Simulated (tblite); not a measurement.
# BPH3F3 (B(PF3)H3) at 3 levels

We compute a comparison of 3 runs (IPEA1-xTB, GFN2-xTB, GFN1-xTB) of BPH3F3 (B(PF3)H3). 

The results are computed with tblite 0.8.0.

16 further runs of the same task are left out: 16 set aside as unsound or not needed.

**1. The system as given**

The species is BPH3F3 (8 atoms), meant as a singlet with charge 0. SMILES: `[H]B([H])([H])<-P(F)(F)F`. The P2–F4 distance was set to 2.853 Å, away from the relaxed value. At this shape a bond of the SMILES string is far longer than usual.

Bond lengths: B1–P2 1.870 Å, P2–F3 1.585 Å, P2–F5 1.586 Å, B1–H6 1.181 Å, B1–H7 1.181 Å, B1–H8 1.181 Å. Angles: B1–P2–F3 122.5°, B1–P2–F5 121.6°, F3–P2–F5 94.6°, P2–B1–H6 104.4°, P2–B1–H7 104.8°, P2–B1–H8 104.8°, H6–B1–H7 113.9°, H6–B1–H8 113.8°, H7–B1–H8 113.8°.

**2. Energy and gradient at IPEA1-xTB (run 1)**

run.py

```python
"""IPEA1-xTB energy and gradient with ASE"""
import json
import numpy as np
from ase import Atoms
from ase.units import Bohr
from tblite.ase import TBLite
from ase.units import Hartree
from ase.units import Debye

system = Atoms(["B", "P", "F", "F", "F", "H", "H", "H"], positions=Bohr * np.array([
    [-1.158064, -1.672657, -3.412012],
    [-1.158725, -1.682824, 0.121303],
    [-3.679922, -1.512522, 1.729479],
    [1.431827, 2.097218, 2.963053],
    [-0.029614, -3.975062, 1.686053],
    [1.003027, -1.761021, -3.965645],
    [-2.156746, 0.242316, -3.975661],
    [-2.311099, -3.495374, -3.987415],
]))
start = system.get_positions()

system.calc = TBLite(method="IPEA1-xTB", accuracy=0.1, spin_polarization=1.0)
print(f"Potential energy: {system.get_potential_energy() / Hartree:.6f} Eh")
print(f"Dipole: {np.linalg.norm(system.get_dipole_moment()) / Debye:.4f} D")
print("Charges:", np.round(system.get_charges(), 4))
print("Forces (eV/angstrom):")
for a, F in zip(system, system.get_forces()):
    print(f"{a.symbol:<2} {F[0]:11.6f} {F[1]:11.6f} {F[2]:11.6f}")
json.dump(dict(energy=system.get_potential_energy(), forces=system.get_forces().tolist(), dipole=system.get_dipole_moment().tolist(), charges=system.get_charges().tolist(),
               symbols=system.get_chemical_symbols(), start=start.tolist(), final=system.positions.tolist()), open("results.json", "w"))
```

The run is started by

```
$ python run.py
```

The log of the run:

```text
------------------------------------------------------------
  cycle        total energy    energy error   density error
------------------------------------------------------------
      1     -20.87848465318  -2.0974803E+01   4.5824398E-01
      2     -20.65172160771   2.2676305E-01   6.5314470E-01
      3     -20.68749079389  -3.5769186E-02   3.3369318E-01
      4     -21.88090999661  -1.1934192E+00   9.2851227E-02
      5     -21.94670581914  -6.5795823E-02   5.4584513E-02
      6     -21.95728217571  -1.0576357E-02   4.6190189E-02
      7     -21.89265306607   6.4629110E-02   9.0021990E-02
      8     -21.97720756767  -8.4554502E-02   2.6955537E-02
      9     -21.98217277825  -4.9652106E-03   6.3495953E-03
     10     -21.98270437746  -5.3159922E-04   4.1768642E-04
     11     -21.98270560848  -1.2310210E-06   3.1554677E-04
     12     -21.98270533323   2.7525349E-07   2.9085919E-04
     13     -21.98270633739  -1.0041597E-06   2.7721215E-05
     14     -21.98270634183  -4.4386894E-09   1.1380341E-05
     15     -21.98270634237  -5.4188476E-10   1.0277470E-05
     16     -21.98270634316  -7.9208107E-10   1.9512744E-06
------------------------------------------------------------

 total:                                   0.029 sec
Potential energy: -21.982706 Eh
Dipole: 6.4709 D
Charges: [-0.1479  0.5016 -0.0414 -0.3731 -0.0419  0.0186  0.0181  0.066 ]
Forces (eV/angstrom):
B     0.382309    0.618053   -0.600054
P     0.103508    0.062612    3.700701
F     0.647901    0.480287   -0.865658
F    -1.172589   -1.708166   -1.325981
F     0.185334    0.801818   -0.856756
H     0.474763   -0.017249   -0.168417
H    -0.206641    0.437217   -0.150034
H    -0.414585   -0.674571    0.266201
```

Run time: 0.46 s. Hardware: 1 thread of Intel Xeon at 2.50GHz (Skylake/Cascade Lake), shared host.

**3. Energy and gradient at GFN2-xTB (run 2)**

molecule.xyz

```xyz
8

B     -0.612821    -0.885132    -1.805559
P     -0.613171    -0.890512     0.064191
F     -1.947331    -0.800392     0.915201
F      0.757690     1.109800     1.567980
F     -0.015671    -2.103512     0.892221
H      0.530779    -0.931892    -2.098529
H     -1.141301     0.128228    -2.103829
H     -1.222981    -1.849672    -2.110049
```

job.py

```python
import json
import numpy as np
from tblite.interface import Calculator
from tblite.interface import symbols_to_numbers

symbols = list(map(str, np.loadtxt("molecule.xyz", skiprows=2, usecols=0, dtype=str, ndmin=1)))
numbers = np.array(symbols_to_numbers(symbols))
positions = np.loadtxt("molecule.xyz", skiprows=2, usecols=(1, 2, 3), ndmin=2) / 0.529177210903

xtb = Calculator("GFN2-xTB", numbers, positions, charge=0, uhf=0)
xtb.set("verbosity", 0)
xtb.set("accuracy", 0.1)
sp = xtb.singlepoint()

print(f"Total energy: {sp.get('energy') * 2625.4996:.8f} kJ/mol")
eps = np.atleast_2d(sp.get("orbital-energies")) * 27.211386
occ = np.atleast_2d(sp.get("orbital-occupations"))
filled = occ.sum(axis=0) if eps.shape[0] == 1 else occ[0]
homo = np.nonzero(filled > 0.5)[0].max()
print("  MO   occupation   energy/eV")
for i in range(max(0, homo - 4), min(eps.shape[1], homo + 5)):
    print(f"{i + 1:4d} {filled[i]:10.4f} {eps[0, i]:12.4f}")
mu = sp.get("dipole") * 2.541746
print(f"|mu|: {np.linalg.norm(mu):.4f} D, components " + " ".join(f"{c:.4f}" for c in mu))
q = sp.get("charges")
g = sp.get("gradient")
print("atom     charge      dE/dx        dE/dy        dE/dz   (Eh/bohr)")
for i, s in enumerate(symbols):
    print(f"{s:<2}{i + 1:<3} {q[i]:9.4f} {g[i, 0]:12.7f} {g[i, 1]:12.7f} {g[i, 2]:12.7f}")
print(f"gradient norm {np.linalg.norm(g):.6f} Eh/bohr")
out = {k: np.asarray(sp.get(k)).tolist() for k in ("energy", "gradient", "charges", "dipole", "orbital-energies", "orbital-occupations")}
out.update(symbols=symbols, positions=(positions * 0.529177210903).tolist())
json.dump(out, open("results.json", "w"))
```

The run is started by

```
$ python job.py
```

The log of the run:

```text
Total energy: -51133.39609737 kJ/mol
  MO   occupation   energy/eV
  12     2.0000     -12.6033
  13     2.0000     -12.3804
  14     2.0000     -11.4789
  15     2.0000     -11.2251
  16     2.0000     -11.2247
  17     0.0000     -10.6056
  18     0.0000      -6.1130
  19     0.0000      -4.5352
  20     0.0000      -1.2072
|mu|: 5.5806 D, components -2.5017 -3.6505 -3.3998
atom     charge      dE/dx        dE/dy        dE/dz   (Eh/bohr)
B 1      0.0636   -0.0043410   -0.0073107    0.0006348
P 2      0.7396   -0.0194266   -0.0275870   -0.0261895
F 3     -0.1557    0.0008198    0.0023112    0.0020461
F 4     -0.4116    0.0179527    0.0261443    0.0198215
F 5     -0.1568    0.0019952    0.0012026    0.0021724
H 6     -0.0442    0.0010398    0.0008666    0.0033641
H 7     -0.0464    0.0001334    0.0010365    0.0028996
H 8      0.0116    0.0018267    0.0033365   -0.0047490
gradient norm 0.058101 Eh/bohr
```

Wall time 0.4 s (1 thread of Intel Xeon at 2.50GHz (Skylake/Cascade Lake), shared host).

**4. Energy and gradient at GFN1-xTB (run 3)**

start.xyz

```xyz
8
start geometry
B     -0.612821    -0.885132    -1.805559
P     -0.613171    -0.890512     0.064191
F     -1.947331    -0.800392     0.915201
F      0.757690     1.109800     1.567980
F     -0.015671    -2.103512     0.892221
H      0.530779    -0.931892    -2.098529
H     -1.141301     0.128228    -2.103829
H     -1.222981    -1.849672    -2.110049
```

run.py

```python
"""GFN1-xTB energy and gradient"""
import json
import numpy as np
from tblite.interface import Calculator
from tblite.interface import symbols_to_numbers

symbols = list(map(str, np.loadtxt("start.xyz", skiprows=2, usecols=0, dtype=str, ndmin=1)))
numbers = np.array(symbols_to_numbers(symbols))
positions = np.loadtxt("start.xyz", skiprows=2, usecols=(1, 2, 3), ndmin=2) / 0.52917721

xtb = Calculator("GFN1-xTB", numbers, positions, charge=0, uhf=0)
xtb.set("verbosity", 0)
xtb.set("accuracy", 0.1)
sp = xtb.singlepoint()

print(f"Energy: {sp.get('energy') * 627.5095:.8f} kcal/mol")
eps = np.atleast_2d(sp.get("orbital-energies")) * 27.211386
occ = np.atleast_2d(sp.get("orbital-occupations"))
filled = occ.sum(axis=0) if eps.shape[0] == 1 else occ[0]
homo = np.nonzero(filled > 0.5)[0].max()
print(f"HOMO {eps[0, homo]:.4f} eV")
if homo + 1 < eps.shape[1]:
    print(f"LUMO {eps[0, homo + 1]:.4f} eV, gap {eps[0, homo + 1] - eps[0, homo]:.4f} eV")
mu = sp.get("dipole") * 2.541746
print(f"dipole: {np.linalg.norm(mu):.4f} D, components " + " ".join(f"{c:.4f}" for c in mu))
q = sp.get("charges")
g = sp.get("gradient")
print("atom     charge      dE/dx        dE/dy        dE/dz   (Eh/bohr)")
for i, s in enumerate(symbols):
    print(f"{s:<2}{i + 1:<3} {q[i]:9.4f} {g[i, 0]:12.7f} {g[i, 1]:12.7f} {g[i, 2]:12.7f}")
print(f"gradient norm {np.linalg.norm(g):.6f} Eh/bohr")
out = {k: np.asarray(sp.get(k)).tolist() for k in ("energy", "gradient", "charges", "dipole", "orbital-energies", "orbital-occupations")}
out.update(symbols=symbols, positions=(positions * 0.529177210903).tolist())
json.dump(out, open("results.json", "w"))
```

The run is started by

```
$ python run.py
```

The log of the run:

```text
Energy: -13182.37993547 kcal/mol
HOMO -12.4721 eV
LUMO -11.6877 eV, gap 0.7844 eV
dipole: 6.0327 D, components -2.4313 -3.5280 -4.2469
atom     charge      dE/dx        dE/dy        dE/dz   (Eh/bohr)
B 1      0.1462   -0.0035167   -0.0060153    0.0258010
P 2      0.4213   -0.0212587   -0.0298669   -0.0540019
F 3     -0.0913    0.0023615   -0.0021408    0.0072477
F 4     -0.3579    0.0226161    0.0329208    0.0264922
F 5     -0.0919   -0.0026506    0.0008751    0.0074416
H 6     -0.0208   -0.0065157    0.0000799   -0.0021684
H 7     -0.0218    0.0026572   -0.0060445   -0.0024217
H 8      0.0161    0.0063069    0.0101917   -0.0083905
gradient norm 0.087796 Eh/bohr
```

Wall time 0.4 s (1 thread of Intel Xeon at 2.50GHz (Skylake/Cascade Lake), shared host).

**5. The series**

| run | level | spin polarization | energy (Eh) | dipole moment (D) | largest force (eV/Å) | wall time |
| --- | --- | --- | --- | --- | --- | --- |
| 1 | IPEA1-xTB | 1 | -21.982706 | 6.47 | 3.703 | 0.46 s |
| 2 | GFN2-xTB | – | -19.475682 | 5.58 | 2.196 | 0.4 s |
| 3 | GFN1-xTB | – | -21.007459 | 6.03 | 3.356 | 0.4 s |

**6. What came out**

```
                       quantity         value
            run 3: total energy  -21.00746 Eh
           run 3: dipole moment        6.03 D
             run 3: HOMO energy     -12.47 eV
             run 3: LUMO energy     -11.69 eV
           run 3: HOMO–LUMO gap       0.78 eV
run 3: largest force on an atom    3.356 eV/Å
```

The dipole moment (its size) runs from 5.58 D (GFN2-xTB) to 6.47 D (IPEA1-xTB). Force-field and semi-empirical energies have zeros of their own, so their totals don't compare. All runs together took 1.3 s, the longest 0.46 s.
